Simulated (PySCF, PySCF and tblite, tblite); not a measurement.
# TaCl2Me3 (C₃H₉Cl₂Ta): a path driven as pseudorotation, and NMR exchange, part 2 of 2

PySCF and tblite. Atoms count from 0. The steps go on from the part before.

## Step 8: Shieldings, saddle of leg 1: PBE0/def2-TZVP+pcSseg-1

The job: settings as JSON, then the geometry in Å.

```
{"job": {"kind": "nmr", "xc": "PBE0", "basis": {"default": "pcSseg-1", "Ta": "def2-TZVP"}, "pop": false}, "charge": 0, "multiplicity": 1}
Ta     0.156477     0.286829     0.305538
Cl     0.785891     1.461035     2.098826
Cl     0.767801     1.264637    -1.793086
C      2.278007    -0.557837    -0.115396
H      2.316937    -1.168153    -1.016295
H      2.566413    -1.176864     0.738453
H      3.016201     0.232725    -0.227582
C     -1.627447     1.680888    -0.210284
H     -2.139862     1.387828    -1.125274
H     -1.314004     2.715108    -0.331562
H     -2.338728     1.633771     0.618771
C     -0.961524    -1.667540     0.271993
H     -1.956266    -1.594842     0.716674
H     -0.443498    -2.460308     0.815819
H     -1.106397    -2.037277    -0.746594
```

The log of the run:

```text
coarse grid: 59296 points
cycle   1  E = -1096.5009024355  dE = -1.917e+01  |g| = 8.706e-01  |ddm| = 6.169e+00
cycle   2  E = -1096.2729425390  dE =  2.280e-01  |g| = 1.184e+00  |ddm| = 2.469e+00
cycle   3  E = -1096.6880793983  dE = -4.151e-01  |g| = 2.943e-01  |ddm| = 1.659e+00
cycle   4  E = -1096.7090818572  dE = -2.100e-02  |g| = 9.348e-02  |ddm| = 3.168e-01
cycle   5  E = -1096.7111861782  dE = -2.104e-03  |g| = 2.748e-02  |ddm| = 9.521e-02
cycle   6  E = -1096.7113906468  dE = -2.045e-04  |g| = 4.486e-03  |ddm| = 3.277e-02
cycle   7  E = -1096.7113949969  dE = -4.350e-06  |g| = 1.484e-03  |ddm| = 4.949e-03
final grid: 121024 points
cycle   8  E = -1096.7114822270  dE =  4.034e-07  |g| = 2.113e-03  |ddm| = 4.506e-03
cycle   9  E = -1096.7114791803  dE =  3.047e-06  |g| = 3.902e-03  |ddm| = 6.004e-03
cycle  10  E = -1096.7114833406  dE = -4.160e-06  |g| = 7.472e-04  |ddm| = 4.192e-03
cycle  11  E = -1096.7114834909  dE = -1.503e-07  |g| = 6.754e-05  |ddm| = 7.160e-04
cycle  12  E = -1096.7114834931  dE = -2.188e-09  |g| = 2.095e-05  |ddm| = 1.054e-04
cycle  13  E = -1096.7114834939  dE = -7.833e-10  |g| = 1.286e-05  |ddm| = 1.063e-04
converged SCF energy = -1096.7114834939

GIAO shielding tensors (ppm)
atom      isotropic    diamagn.    paramagn.     s11        s22        s33       span
  0 Ta         nan         nan         nan        nan        nan        nan        nan
  1 Cl     276.812    1150.669    -873.857   -243.431    150.429    923.438   1166.869
  2 Cl     275.819    1150.144    -874.326   -163.178    295.743    694.890    858.068
  3 C      116.763     250.091    -133.328     75.188    102.447    172.654     97.466
  4 H       30.068      30.369      -0.301     26.721     30.415     33.068      6.347
  5 H       29.344      29.741      -0.397     26.022     30.118     31.892      5.870
  6 H       30.074      29.616       0.458     27.575     29.837     32.811      5.235
  7 C      116.730     250.070    -133.339     75.310    102.310    172.571     97.261
  8 H       30.067      30.365      -0.298     26.714     30.411     33.075      6.361
  9 H       30.069      29.607       0.462     27.574     29.823     32.810      5.236
 10 H       29.344      29.740      -0.395     26.026     30.120     31.887      5.861
 11 C      128.879     254.963    -126.085     80.722    113.056    192.857    112.136
 12 H       30.610      30.365       0.245     27.973     31.455     32.402      4.429
 13 H       30.564      30.339       0.225     27.977     31.421     32.295      4.317
 14 H       29.922      31.037      -1.114     28.101     30.029     31.636      3.535
```

It took 15 s on 1 thread of AMD EPYC 9R45, shared host; peak memory 1 GiB.

Key values: HOMO -6.69 eV, LUMO -2.93 eV; dipole 3.36 D.

## Step 9: Shieldings, end: PBE0/def2-TZVP+pcSseg-1

The job: settings as JSON, then the geometry in Å.

```
{"job": {"kind": "nmr", "xc": "PBE0", "basis": {"default": "pcSseg-1", "Ta": "def2-TZVP"}, "pop": false}, "charge": 0, "multiplicity": 1}
Ta     0.371041     0.673652     0.472012
Cl     0.697877     1.330190     2.591375
Cl     1.361372     2.377273    -0.678375
C      1.794210    -0.700234    -0.689058
H      1.516336    -0.652552    -1.742544
H      1.762912    -1.744763    -0.384373
H      2.825958    -0.356798    -0.611429
C     -1.507335     1.166814    -0.747886
H     -1.324008     0.863072    -1.779292
H     -1.704454     2.238784    -0.756055
H     -2.409377     0.660428    -0.408555
C     -0.698791    -1.197244     1.047730
H     -1.574962    -0.971266     1.659087
H     -0.067685    -1.829639     1.675680
H     -1.061550    -1.849605     0.253397
```

The log of the run:

```text
coarse grid: 59296 points
cycle   1  E = -1096.5024111823  dE = -1.923e+01  |g| = 9.283e-01  |ddm| = 6.297e+00
cycle   2  E = -1096.2222302081  dE =  2.802e-01  |g| = 1.288e+00  |ddm| = 2.721e+00
cycle   3  E = -1096.7238138494  dE = -5.016e-01  |g| = 2.361e-01  |ddm| = 1.823e+00
cycle   4  E = -1096.7350988888  dE = -1.129e-02  |g| = 1.097e-01  |ddm| = 2.719e-01
cycle   5  E = -1096.7379957272  dE = -2.897e-03  |g| = 2.957e-02  |ddm| = 1.058e-01
cycle   6  E = -1096.7382283784  dE = -2.327e-04  |g| = 2.618e-03  |ddm| = 3.359e-02
cycle   7  E = -1096.7382300558  dE = -1.677e-06  |g| = 1.050e-03  |ddm| = 3.590e-03
final grid: 121024 points
cycle   8  E = -1096.7382835674  dE =  1.864e-07  |g| = 1.527e-03  |ddm| = 3.603e-03
cycle   9  E = -1096.7382816214  dE =  1.946e-06  |g| = 3.036e-03  |ddm| = 4.416e-03
cycle  10  E = -1096.7382841662  dE = -2.545e-06  |g| = 3.849e-04  |ddm| = 3.152e-03
cycle  11  E = -1096.7382842025  dE = -3.632e-08  |g| = 5.276e-05  |ddm| = 3.769e-04
cycle  12  E = -1096.7382842033  dE = -7.738e-10  |g| = 8.753e-06  |ddm| = 5.956e-05
converged SCF energy = -1096.7382842033

GIAO shielding tensors (ppm)
atom      isotropic    diamagn.    paramagn.     s11        s22        s33       span
  0 Ta         nan         nan         nan        nan        nan        nan        nan
  1 Cl     378.338    1150.090    -771.751      7.144    261.729    866.142    858.998
  2 Cl     443.625    1149.933    -706.308    217.974    338.455    774.446    556.472
  3 C      129.959     250.520    -120.561     94.634    120.767    174.476     79.842
  4 H       29.545      30.824      -1.279     26.271     30.437     31.928      5.657
  5 H       29.591      30.954      -1.364     27.547     29.397     31.829      4.282
  6 H       29.597      28.932       0.665     27.247     30.617     30.928      3.681
  7 C      129.493     250.546    -121.053     93.560    120.517    174.402     80.842
  8 H       29.617      30.895      -1.278     26.283     30.674     31.893      5.611
  9 H       29.507      28.987       0.521     27.215     30.345     30.962      3.747
 10 H       29.595      30.860      -1.265     27.533     29.494     31.756      4.223
 11 C      126.221     251.338    -125.118     89.288    115.264    174.111     84.823
 12 H       30.186      30.409      -0.224     26.790     31.472     32.295      5.504
 13 H       30.211      30.413      -0.202     26.812     31.498     32.323      5.511
 14 H       30.022      31.781      -1.759     28.603     30.584     30.878      2.275
```

Run time: 15 s. Hardware: 1 thread of AMD EPYC 9R45, shared host; peak memory 0.8 GiB.

Key values: HOMO -7.84 eV, LUMO -2.67 eV; dipole 1.01 D.

## Step 10: Kinetics and line shapes

The job: settings as JSON, then the geometry in Å.

```
{"job": {"charge": 0, "mult": 1, "kind": "path", "smiles": "[CH3][Ta]([CH3])([CH3])([Cl])[Cl]", "motion": "berry", "what": "Berry pseudorotation", "centre": 0, "atoms": {"centre": 0, "axial": [1, 2], "pivot": 11}, "study": "path", "level": {"kind": "nmr", "xc": "PBE0", "basis": {"default": "pcSseg-1", "Ta": "def2-TZVP"}}, "fields": [80, 800, 900], "first": 5, "seed": 142, "refine": {"xc": "PBE0", "basis": "def2-SVP"}, "drives": [{"terms": [["a", [11, 0, 1], 0.5], ["a", [11, 0, 2], 0.5], ["a", [11, 0, 3], -0.5], ["a", [11, 0, 7], -0.5]], "to": 30, "n": 8}]}, "charge": 0, "multiplicity": 1}
Ta     0.001250     0.004505     0.001073
Cl     0.007522     0.010362     2.242525
Cl    -0.014194    -0.011370    -2.240359
C      2.293843     0.011017    -0.015869
H      2.657096    -1.016706    -0.073483
H      2.697075     0.464107     0.888772
H      2.679671     0.554506    -0.877566
C     -1.159065     1.981485    -0.030714
H     -2.017626     1.908082    -0.698528
H     -0.512515     2.778909    -0.400549
H     -1.514411     2.259979     0.959933
C     -1.134545    -1.987725     0.038360
H     -2.177784    -1.805430     0.301695
H     -0.710823    -2.658191     0.785831
H     -1.107472    -2.485711    -0.929478
```

The log of the run:

```text
stationary points (kcal/mol above the start)
  n  kind          group   xTB      DFT    lowest mode
  0  minimum      C1       0.00     0.00     -19.9
  1  saddle       Cs      11.91    22.24    -140.7
  2  minimum      Cs      -5.63     5.29      60.2

GFN2-xTB energies: T/K, barrier G, reaction G (kcal/mol), k forward, k back (1/s)
 150.00    12.12    -4.50   3.43e-06   1.91e-12
 200.00    12.32    -4.31     0.0726    2.8e-06
 250.00    12.51    -4.14       30.2     0.0145
 298.15    12.69    -3.99   1.54e+03       3.68
 350.00    12.89    -3.83   3.25e+04        265
 400.00    13.08    -3.68   2.98e+05   5.77e+03
 500.00    13.46    -3.42   6.85e+06   4.39e+05

PBE0/pcSseg-1 Ta:def2-TZVP + D3(BJ) energies: T/K, barrier G, reaction G (kcal/mol), k forward, k back (1/s)
 150.00    22.45     6.42   3.01e-21   1.35e-11
 200.00    22.65     6.60    3.7e-13   1.21e-05
 250.00    22.84     6.78   2.79e-08     0.0467
 298.15    23.03     6.93   4.09e-05       9.84
 350.00    23.23     7.09     0.0115        611
 400.00    23.41     7.23      0.671    1.2e+04
 500.00    23.79     7.50        208   7.88e+05
```

Barriers by level (kcal/mol; entropies in cal/(mol K)). Zero-point and thermal terms come from xTB in every row. ΔG‡ leaves symmetry out; the rate counts equivalent paths (a factor of 0.5); effective ΔG‡, where given, is the barrier that would give that rate by Eyring's equation alone:

| level | ΔE‡ | with zero-point | ΔH‡ | ΔS‡ | ΔG‡ (298 K) | ΔE of reaction | k at 298 K (1/s) | effective ΔG‡ |
| --- | --- | --- | --- | --- | --- | --- | --- | --- |
| GFN2-xTB | 11.91 | 11.65 | 11.05 | -5.5 | 12.69 | -5.63 | 1.5e+03 | 13.11 |
| PBE0/pcSseg-1 Ta:def2-TZVP + D3(BJ) | 22.24 | 21.99 | 21.38 | -5.5 | 23.03 | 5.29 | 4.1e-05 | 23.44 |

Sites that the driver pairs across this motion, and where their lines would merge (no couplings; faster rotations or exchange between molecules can average them sooner):

| nucleus | sites: shielding (ppm) | proton frequency (MHz) | spread (Hz) | coalescence (K) | lines at 298 K |
| --- | --- | --- | --- | --- | --- |
| ¹³C | C11: 140.7; C11 (end): 126.2 | 80 | 291 | not given | – |
| ¹³C | C11: 140.7; C11 (end): 126.2 | 800 | 2914 | not given | – |
| ¹³C | C11: 140.7; C11 (end): 126.2 | 900 | 3278 | not given | – |
| ¹³C | C3, C7: 140.6; C3, C7 (end): 129.7 | 80 | 218 | not given | – |
| ¹³C | C3, C7: 140.6; C3, C7 (end): 129.7 | 800 | 2184 | not given | – |
| ¹³C | C3, C7: 140.6; C3, C7 (end): 129.7 | 900 | 2457 | not given | – |
| ¹H | H4, H5, H6: 30.12; H8, H9, H10 and 3 more: 30.12; H4, H5, H6 and 3 more (end): 29.57; H12, H13, H14 (end): 30.14 | 80 | 45 | not given | – |
| ¹H | H4, H5, H6: 30.12; H8, H9, H10 and 3 more: 30.12; H4, H5, H6 and 3 more (end): 29.57; H12, H13, H14 (end): 30.14 | 800 | 451 | not given | – |
| ¹H | H4, H5, H6: 30.12; H8, H9, H10 and 3 more: 30.12; H4, H5, H6 and 3 more (end): 29.57; H12, H13, H14 (end): 30.14 | 900 | 508 | not given | – |

A dash: the driver gave no coalescence for this row (it judged the minor form too scarce).

Rows that set an atom against itself at the end compare its shielding in the two forms.

## Step 11: Summary of results

The summary covers parts 1 to 2.

```
                                     quantity                               value
barrier (PBE0/pcSseg-1 Ta:def2-TZVP + D3(BJ))  ΔE‡ 22.2, ΔG‡(298 K) 23.0 kcal/mol
                           barrier (GFN2-xTB)                   ΔE‡ 11.9 kcal/mol
                                rate at 298 K                         4.1e-05 s⁻¹
                              end of the path         5.3 kcal/mol from the start
      stages that failed or stayed incomplete                                   1
```

DFT puts the top 22.2 kcal/mol above the start (xTB: 11.9); the rate from the DFT barrier is 4.1e-05 s⁻¹ at 298 K. An error of 1.4 kcal/mol changes that rate tenfold. A minimum keeps an imaginary mode. The DFT refinement failed, so xTB geometries stand.
